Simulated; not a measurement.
What does this script print? It uses an electronic-structure code, Python API.

`run_torsion.py`:
```python
"""Energy of B2FH3O2 as one group turns about a bond."""

import warnings

import dft
from ase import Atoms

BASIS = "cc-pVDZ"
FUNCTIONAL = "r2scan"
VDW = "d3bj"
FORCE_TOL = 0.02

warnings.simplefilter("ignore", dft.DeckWarning)

atoms = Atoms(["O", "B", "O", "B", "F", "H", "H", "H"], positions=[
    (1.0175, 1.2233, 1.0686),
    (-0.0966, 0.2625, 1.0061),
    (0.1364, -1.0533, 0.418),
    (-0.1585, -0.9481, -0.9754),
    (0.7423, -0.6143, -1.9989),
    (0.8599, 1.8068, 0.2213),
    (-1.1151, 0.4992, 1.5052),
    (-1.2936, -1.2332, -1.3006),
])

# relax first, so that the scan starts from a minimum
first = (
    dft.Crystal.molecule_from_ase(atoms).calculation()
    .basis(gaussian=BASIS)
    .functional(FUNCTIONAL, dispersion=VDW)
    .relax(force_tolerance=FORCE_TOL, max_steps=80)
)
atoms.positions = first.run(threads=1, pin="off").report["positions_ang"]

start = atoms.get_dihedral(1, 2, 3, 4)
energies = {}
for turn in range(0, 360, 30):
    turned = atoms.copy()
    turned.set_dihedral(1, 2, 3, 4, start + turn, indices=[3, 4, 7])
    calc = dft.Crystal.molecule_from_ase(turned).calculation()
    calc = calc.basis(gaussian=BASIS).functional(FUNCTIONAL, dispersion=VDW)
    energies[round((start + turn) % 360)] = calc.run(threads=1, pin="off").report["free_energy_ev"]
floor = min(energies.values())
print("dihedral B1-O2-B3-F4 (deg)   E - E(min) (eV)")
for angle, e in sorted(energies.items()):
    print(f"{angle:8d} {(e - floor):14.3f}  " + "#" * int(30 * (e - floor) / max(max(energies.values()) - floor, 1e-9)))
```

```console
$ python run_torsion.py
dihedral B1-O2-B3-F4 (deg)   E - E(min) (eV)
       7          0.063  #########
      37          0.150  ######################
      67          0.199  ##############################
      97          0.163  ########################
     127          0.068  ##########
     157          0.000
     187          0.025  ###
     217          0.121  ##################
     247          0.186  ############################
     277          0.155  #######################
     307          0.065  #########
     337          0.016  ##
```

The lowest point is at 157° and the highest at 67°, 0.199 eV (19.2 kJ/mol) above it, with the rest of the molecule held.

The scan is rigid and the energies are electronic, in a modest basis. With rigid groups the curve can differ much from the relaxed path, the start wasn't checked as a minimum of this torsion, and equivalent turns needn't return to the same energy. A dispersion term here runs with damping parameters fitted for another variant or functional. The script silences the warnings on its input, which a real study should read. Hardware and time: 120 s on 1 thread of Arm Neoverse V1, with other jobs on the host, peak memory 0.24 GiB.

(Lines on the test bed's own set-up are left out of the output.)
